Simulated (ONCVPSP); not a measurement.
# An ONCV potential for Si, from input to tests

Task: generate the file, and judge it by its errors in other configurations, its logarithmic derivatives, its ghosts and its cutoff.

The numbers are computed with ONCVPSP 4.0.1.1 (patched build) (PBEsol, scalar-relativistic, spin-unpolarised reference atom).

## (1) Starting point

The settings as typed:

```json
{
 "element": "silicon (Si, Z = 14)",
 "type": "optimised norm-conserving Vanderbilt (ONCV)",
 "frozen core": "[Ne]",
 "valence charge": "4",
 "reference configuration": "3s2 3p2",
 "partial waves": "3s: rc 1.75 bohr, ncon 3, nbas 6, qcut 4.7 1/bohr, 2 projectors, debl 2.5 Ha; 3p: rc 1.50 bohr, ncon 4, nbas 8, qcut 5 1/bohr, 1 projector; d scattering state at 0.34 Ha: rc 1.55 bohr, ncon 5, nbas 9, qcut 5.6 1/bohr, 3 projectors, debl 2.2 Ha",
 "local potential": "polynomial inside 1.10 bohr (lpopt 4, dvloc0 1 Ha)",
 "core correction": "polynomial model core, fcfact 0.45"
}
```

The nodes and maxima of the atom's own shells, from an earlier all-electron run, set the scale for the radii.

All-electron outer shells of the reference configuration (PBEsol, scalar-relativistic, ld1.x):

```csv
shell,level (eV),outermost node (bohr),outermost maximum (bohr)
2s,-139.13,0.15,0.45
2p,-95.42,–,0.39
3s,-10.77,0.72,1.80
3p,-4.06,0.72,2.17
```

## (2) Generation

Si.dat

```
# ATOM AND REFERENCE CONFIGURATION
# atsym  z   nc   nv     iexc    psfile
  Si 14.00    3    2  -116133      upf
#
#   n    l    f
    1    0    2.00
    2    0    2.00
    2    1    6.00
    3    0    2.00
    3    1    2.00
#
# PSEUDOPOTENTIAL AND OPTIMIZATION
# lmax
    2
#
#   l,   rc,      ep,       ncon, nbas, qcut
    0    1.75    0.00    3    6    4.70
    1    1.50    0.00    4    8    5.00
    2    1.55    0.34    5    9    5.60
#
# LOCAL POTENTIAL
# lloc, lpopt,  rc(5),   dvloc0
    4    4    1.10    1.00
#
# VANDERBILT-KLEINMAN-BYLANDER PROJECTORs
# l, nproj, debl
    0    2    2.50
    1    1    3.90
    2    3    2.20
#
# MODEL CORE CHARGE
# icmod, fcfact, rcfact
    1    0.45    0.00
#
# LOG DERIVATIVE ANALYSIS
# epsh1, epsh2, depsh
   -2.00    5.00    0.02
#
# OUTPUT GRID
# rlmax, drl
    6.00    0.01
#
# TEST CONFIGURATIONS
# ncnf
    4
# nvcnf
#   n    l    f
    2
    3    0    2.00
    3    1    1.00
#
    2
    3    0    2.00
    3    1    0.00
#
    2
    3    0    1.00
    3    1    0.00
#
    2
    3    0    2.00
    3    1    1.50
#
```

Command:

```
$ oncvpsp.x < Si.dat > Si.out
```

Output in Si.out (without the consistency checks and plot data):

```text
ONCVPSP  (Optimized Norm-Conservinng Vanderbilt PSeudopotential)
scalar-relativistic version 4.0.1.1, modified

#   n    l    f        energy (Ha)
    1    0    2.00    -6.5499530E+01
    2    0    2.00    -5.1128559E+00
    2    1    6.00    -3.5067963E+00
    3    0    2.00    -3.9574212E-01
    3    1    2.00    -1.4909905E-01

Reference configufation results
  iterations    28
  all-electron total energy (Ha)   -2.89298588D+02

Begin loop to  construct optimized pseudo wave functions
and semi-local pseudopoentials for all angular momenta

   Wellstate for l =  0  n =  5
     eigenvalue =   2.1043
     asymptotic potential =   2.6043
     half-point radius =  3.7569

Calculating optimized projector #   1

 for l=   0

    Fraction of norm inside rc  0.345672
    Optimizing pswf for qcut=   4.70 a_B^-1,  ecut=  11.03 Ha
    Residual kinetic energy error=  3.71D-05 Ha

    Energy error per electron        Cutoff
         Ha          eV             Ha
         0.01000     0.27211        5.31
         0.00100     0.02721        8.04
         0.00010     0.00272       10.09
         0.00001     0.00027       20.67

Calculating optimized projector #   2

 for l=   0

    Fraction of norm inside rc  0.112654
    Optimizing pswf for qcut=   4.70 a_B^-1,  ecut=  11.03 Ha
    Residual kinetic energy error=  2.87D-04 Ha

    Energy error per electron        Cutoff
         Ha          eV             Ha
         0.01000     0.27211        7.48
         0.00100     0.02721        9.74
         0.00010     0.00272       15.34
         0.00001     0.00027       31.32

Calculating optimized projector #   1

 for l=   1

    Fraction of norm inside rc  0.111338
    Optimizing pswf for qcut=   5.01 a_B^-1,  ecut=  12.57 Ha
    Residual kinetic energy error=  4.87D-04 Ha

    Energy error per electron        Cutoff
         Ha          eV             Ha
         0.01000     0.27211        2.09
         0.00100     0.02721        3.69
         0.00010     0.00272       74.21
         0.00001     0.00027       93.29

   Wellstate for l =  2  n =  3
     eigenvalue =   0.3400
     asymptotic potential =   0.8400
     half-point radius =  3.8071

   Wellstate for l =  2  n =  5
     eigenvalue =   2.5400
     asymptotic potential =   3.0400
     half-point radius =  3.7841

   Wellstate for l =  2  n =  5
     eigenvalue =   4.7400
     asymptotic potential =   5.2400
     half-point radius =  2.7012

Calculating optimized projector #   1

 for l=   2

    Fraction of norm inside rc  0.136563
    Optimizing pswf for qcut=   5.59 a_B^-1,  ecut=  15.62 Ha
    Residual kinetic energy error=  1.71D-03 Ha

    Energy error per electron        Cutoff
         Ha          eV             Ha
         0.01000     0.27211       10.03
         0.00100     0.02721       17.64
         0.00010     0.00272       97.86
         0.00001     0.00027      119.89

Calculating optimized projector #   2

 for l=   2

    Fraction of norm inside rc  0.153307
    Optimizing pswf for qcut=   5.59 a_B^-1,  ecut=  15.62 Ha
    Residual kinetic energy error=  1.78D-02 Ha

    Energy error per electron        Cutoff
         Ha          eV             Ha
         0.01000     0.27211       17.29
         0.00100     0.02721       25.59
         0.00010     0.00272       66.47
         0.00001     0.00027      109.32

Calculating optimized projector #   3

 for l=   2

    Fraction of norm inside rc  0.156017
    Optimizing pswf for qcut=   5.59 a_B^-1,  ecut=  15.62 Ha
    Residual kinetic energy error=  9.03D-02 Ha

    Energy error per electron        Cutoff
         Ha          eV             Ha
         0.01000     0.27211       23.50
         0.00100     0.02721       36.36
         0.00010     0.00272      118.61
         0.00001     0.00027      181.45

Construct Vanderbilt / Kleinmman-Bylander projectors

B matrix Hermiticity error, ll=   0
   1   2   -1.1075E-04

  Orthonormal projector coefficients  5.6414E+00  5.8417E-01

B matrix Hermiticity error, ll=   2
   1   2   -5.2678E-05
   1   3   -8.4859E-05
   2   3   -9.6496E-05

  Orthonormal projector coefficients -7.7868E+01 -4.0027E+00 -1.5547E+00

Model core correction analysis
  based on d2Exc/dn_idn_j

d2excae - all-electron derivatives

   -1.620169D-02   -8.588656D-03
   -8.930824D-03   -4.805806D-03

d2excps - pseudofunction derivatives with no core correction

   -1.904645D-02   -1.024509D-02
   -1.046542D-02   -5.649471D-03

rms 2nd derivative error    1.864346E-03

Polynomial model core charge

d2excps - pseudofunction derivatives with core correction

   -1.666462D-02   -8.850448D-03
   -9.192687D-03   -4.920446D-03

rms 2nd derivative error    3.018892E-04

Pseudoatom total energy   -3.758869

Diagnostic tests using Vanderbilt-Kleinman-Bylander pseudopotentials
  1 or more projectors used as specified by nproj input data

   l    rcore       rmatch      e in        delta e   norm test  slope test

   0   1.7570946   1.8104438  -0.3957421   0.0000041   1.0000241   1.0006681
   0   1.7570946   1.8104438   2.1042579  -0.0000066   1.0002214   1.0002214

   1   1.5039994   1.5496640  -0.1490990   0.0000030   1.0000123   1.0000073

   2   1.5589620   1.6062955   0.3400000  -0.0008189   1.0014220   1.0014220
   2   1.5589620   1.6062955   2.5400000   0.0000808   1.0001350   1.0001350
   2   1.5589620   1.6062955   4.7400000   0.0000741   1.0001490   1.0001490

 Testing for bound ghosts
   n   l    E NL Schr. Eq   E Basis Diag.   E Cutoff

   1   0       -0.395738       -0.389449     40.44

   2   1       -0.149096       -0.088882     97.04

 Testing for highly-localized positive-energy ghosts
       l    <radius>/rc     E Basis Diag.   E Cutoff

       0        0.796839        5.856839     40.44  WARNING - GHOST(+)

       2        0.404462        0.622963    227.04  WARNING - GHOST(+)

       2        0.279700       67.892872    227.04  WARNING - GHOST(+)

Test configuration 0

   n   l     f        eae           eps        diff
   1   0  2.0000  -65.49952994
   2   0  2.0000   -5.11285586
   2   1  6.0000   -3.50679635
   3   0  2.0000   -0.39574212   -0.39573805    4.07D-06
   3   1  2.0000   -0.14909905   -0.14909602    3.02D-06

    Total energies and differences
      AE_ref= -2.89298588D+02  AE_tst= -2.89298588D+02  dif=  0.00D+00
      PS_ref= -3.75886900D+00  PS_tst= -3.75886900D+00  dif=  2.66D-15
      PSP excitation error= -2.66D-15

Test configuration 1

   n   l     f        eae           eps        diff
   1   0  2.0000  -65.85509005
   2   0  2.0000   -5.46168358
   2   1  6.0000   -3.85617563
   3   0  2.0000   -0.69776342   -0.69747024    2.93D-04
   3   1  1.0000   -0.42727566   -0.42708725    1.88D-04

    Total energies and differences
      AE_ref= -2.89298588D+02  AE_tst= -2.89015148D+02  dif=  2.83D-01
      PS_ref= -3.75886900D+00  PS_tst= -3.47549739D+00  dif=  2.83D-01
      PSP excitation error=  6.88D-05

Test configuration 2

   n   l     f        eae           eps        diff
   1   0  2.0000  -66.30401442
   2   0  2.0000   -5.89530211
   2   1  6.0000   -4.29091652
   3   0  2.0000   -1.04697095   -1.04635442    6.17D-04

    Total energies and differences
      AE_ref= -2.89298588D+02  AE_tst= -2.88428498D+02  dif=  8.70D-01
      PS_ref= -3.75886900D+00  PS_tst= -2.88909327D+00  dif=  8.70D-01
      PSP excitation error=  3.15D-04

Test configuration 3

   n   l     f        eae           eps        diff
   1   0  2.0000  -66.88270714
   2   0  2.0000   -6.44913824
   2   1  6.0000   -4.84567748
   3   0  1.0000   -1.44638062   -1.44486600    1.51D-03

    Total energies and differences
      AE_ref= -2.89298588D+02  AE_tst= -2.87182718D+02  dif=  2.12D+00
      PS_ref= -3.75886900D+00  PS_tst= -1.64430473D+00  dif=  2.11D+00
      PSP excitation error=  1.31D-03

Test configuration 4

   n   l     f        eae           eps        diff
   1   0  2.0000  -65.66461942
   2   0  2.0000   -5.27552261
   2   1  6.0000   -3.66967459
   3   0  2.0000   -0.53952563   -0.53940686    1.19D-04
   3   1  1.5000   -0.28109935   -0.28102390    7.55D-05

    Total energies and differences
      AE_ref= -2.89298588D+02  AE_tst= -2.89191702D+02  dif=  1.07D-01
      PS_ref= -3.75886900D+00  PS_tst= -3.65199486D+00  dif=  1.07D-01
      PSP excitation error=  1.22D-05
```

It took 4.3 s on 1 thread of Neoverse-V1, shared host.

Partial waves on a coarse radial grid (AE all-electron, PS pseudo):

| r (bohr) | 3s AE | 3s PS |
| --- | --- | --- |
| 0.088 | 0.1461 | 0.0103 |
| 0.175 | -0.0686 | 0.0227 |
| 0.262 | -0.2519 | 0.0393 |
| 0.350 | -0.3334 | 0.0621 |
| 0.438 | -0.3238 | 0.0920 |
| 0.525 | -0.2538 | 0.1290 |
| 0.612 | -0.1497 | 0.1733 |
| 0.700 | -0.0287 | 0.2246 |
| 0.788 | 0.0949 | 0.2812 |
| 0.875 | 0.2117 | 0.3407 |
| 0.962 | 0.3183 | 0.4016 |
| 1.050 | 0.4134 | 0.4628 |
| 1.138 | 0.4950 | 0.5213 |
| 1.225 | 0.5625 | 0.5745 |
| 1.312 | 0.6176 | 0.6217 |
| 1.400 | 0.6613 | 0.6619 |
| 1.487 | 0.6937 | 0.6932 |
| 1.575 | 0.7165 | 0.7161 |
| 1.662 | 0.7303 | 0.7302 |
| 1.750 | 0.7365 | 0.7365 |
| 1.838 | 0.7360 | 0.7360 |
| 1.925 | 0.7300 | 0.7300 |
| 2.012 | 0.7193 | 0.7193 |
| 2.100 | 0.7046 | 0.7046 |
| 2.188 | 0.6868 | 0.6868 |
| 2.275 | 0.6667 | 0.6667 |

Densities times 4π (e/bohr³); a dash where the program caps the true core:

| r (bohr) | pseudo valence | true core | model core |
| --- | --- | --- | --- |
| 0.088 | 0.02929 | – | 10.36 |
| 0.262 | 0.06573 | – | 10.15 |
| 0.438 | 0.1466 | – | 9.147 |
| 0.612 | 0.2593 | – | 7.196 |
| 0.788 | 0.3984 | 9.153 | 4.687 |
| 0.962 | 0.5329 | 3.03 | 2.435 |
| 1.138 | 0.6271 | 0.9849 | 0.9647 |
| 1.312 | 0.6754 | 0.3264 | 0.3264 |
| 1.487 | 0.6741 | 0.1089 | 0.1089 |
| 1.662 | 0.6198 | 0.03667 | 0.03667 |
| 1.838 | 0.5354 | 0.01239 | 0.01239 |
| 2.012 | 0.4451 | 0.004278 | 0.004278 |
| 2.188 | 0.3593 | 0.001472 | 0.001472 |

## (3) The configuration tests of the same run

Excitation and ionisation energies from 3s2 3p2, with the error of the potential.

| valence configuration | charge | ΔE all-electron (eV) | error AE − PS (meV) |
| --- | --- | --- | --- |
| 3s2 3p1 | +1 | 7.713 | +1.9 |
| 3s2 3p0 | +2 | 23.676 | +8.6 |
| 3s1 3p0 | +3 | 57.576 | +36 |
| 3s2 3p1.5 | +0.5 | 2.909 | +0.3 |

## (4) Logarithmic derivatives

Taken from the files of the generation run. The phase is arctan(r·R′/R) of the radial function R, unwrapped, with energies in Ha. A pole is an energy at which the radial function vanishes at the test radius. The pseudo phase is shifted by a multiple of π to meet the all-electron one at the reference energy. Levels narrower than the energy grid can be missing from the poles. The last column is the largest difference on the grid between −0.5 and +0.5 Ha.

```tsv
channel	radius (bohr)	reference (Ha)	poles AE	poles PS	window around the reference with phases within 0.05 rad (Ha)	largest difference near zero (rad)
s	1.78	-0.40	1.81	1.81	below 4.0	0.000
p	1.52	-0.15	3.79	2.58	below 1.0	0.019
d	1.58	0.34	3.07	0.59, 3.07	below 0.6	0.001
```

Phases (rad) along the scan:

| E (Ha) | p AE | p PS | s AE | s PS |
| --- | --- | --- | --- | --- |
| -1.98 | 1.093 | 1.047 | 0.994 | 0.991 |
| -1.62 | 1.006 | 0.968 | 0.834 | 0.831 |
| -1.26 | 0.887 | 0.856 | 0.545 | 0.542 |
| -0.90 | 0.709 | 0.688 | 0.030 | 0.029 |
| -0.54 | 0.434 | 0.424 | -0.585 | -0.585 |
| -0.18 | 0.031 | 0.031 | -0.992 | -0.992 |
| 0.18 | -0.424 | -0.433 | -1.214 | -1.214 |
| 0.54 | -0.786 | -0.815 | -1.345 | -1.346 |
| 0.90 | -1.025 | -1.071 | -1.432 | -1.433 |
| 1.26 | -1.180 | -1.240 | -1.496 | -1.496 |
| 1.62 | -1.285 | -1.357 | -1.546 | -1.546 |
| 1.98 | -1.361 | -1.448 | -1.590 | -1.590 |
| 2.34 | -1.419 | -1.524 | -1.632 | -1.632 |
| 2.70 | -1.466 | -1.595 | -1.674 | -1.674 |
| 3.06 | -1.505 | -1.671 | -1.720 | -1.723 |
| 3.42 | -1.539 | -1.762 | -1.778 | -1.784 |
| 3.78 | -1.570 | -1.894 | -1.855 | -1.877 |
| 4.14 | -1.599 | -2.129 | -1.976 | -2.054 |
| 4.50 | -1.629 | -2.643 | -2.196 | -2.563 |
| 4.86 | -1.659 | -3.495 | -2.671 | -3.845 |

## (5) Convergence and ghost test

From the same output: the cutoffs (Ha) at which the residual kinetic energy of the hardest occupied pseudo-wave falls to 1 and 0.1 mHa per electron are 8.0 Ha and 74 Ha.

The program's own ghost test: no bound ghost flagged; GHOST(+) flagged for s at 159.4 eV, d at 17.0 eV, d at 1847.5 eV.

Cutoff (Ha) at which the first wave of each channel reaches a given error (Ha per electron):

| error | s | p | d |
| --- | --- | --- | --- |
| 1.0e-02 | 5.3 | 2.1 | 10.0 |
| 3.2e-03 | 6.7 | 2.7 | 13.7 |
| 1.0e-03 | 8.0 | 3.7 | 17.6 |
| 3.2e-04 | 9.0 | 25.4 | 40.3 |
| 1.0e-04 | 10.1 | 74.2 | 97.9 |
| 3.2e-05 | 11.9 | 85.9 | 111.2 |
| 1.0e-05 | 20.7 | 93.3 | 119.9 |

## (6) Outcome

| quantity | value |
| --- | --- |
| cutoffs for 1 and 0.1 mHa per electron, occupied waves | 8.0 Ha and 74 Ha |
| bound ghosts | none found |
| GHOST(+) flags | s at 159 eV, d at 17 eV, d at 1847 eV |
| largest test error (AE − PS) | +36 meV, for 3s1 3p0 |
| largest phase difference near zero energy, channels read | 0.019 rad |
| rms error of d²Exc/dn², without and with the model core | 1.86 and 0.30 mHa |

What this shows: By total energies transferability is fair: the largest error is 36 meV on 57.6 eV, for 3s1 3p0. That test lies far up in energy; among those under 40 eV, nearer to bonding, the largest error is 8.6 meV. The tighter tolerance needs 74 Ha, and converged work needs a cutoff nearer that. At the looser tolerance the 3s wave is the slowest; 3p needs 4 Ha. That counts occupied waves only; other projectors can need more. It is free of bound ghosts as far as tested. Near zero energy the phases of the channels with partial waves agree within 0.019 rad. The pseudo curves have a pole with no partner nearby in the atom's: d at 0.59 Ha. The program also flags highly localised states, GHOST(+) (s, d). All of this concerns the isolated atom, not yet a solid.
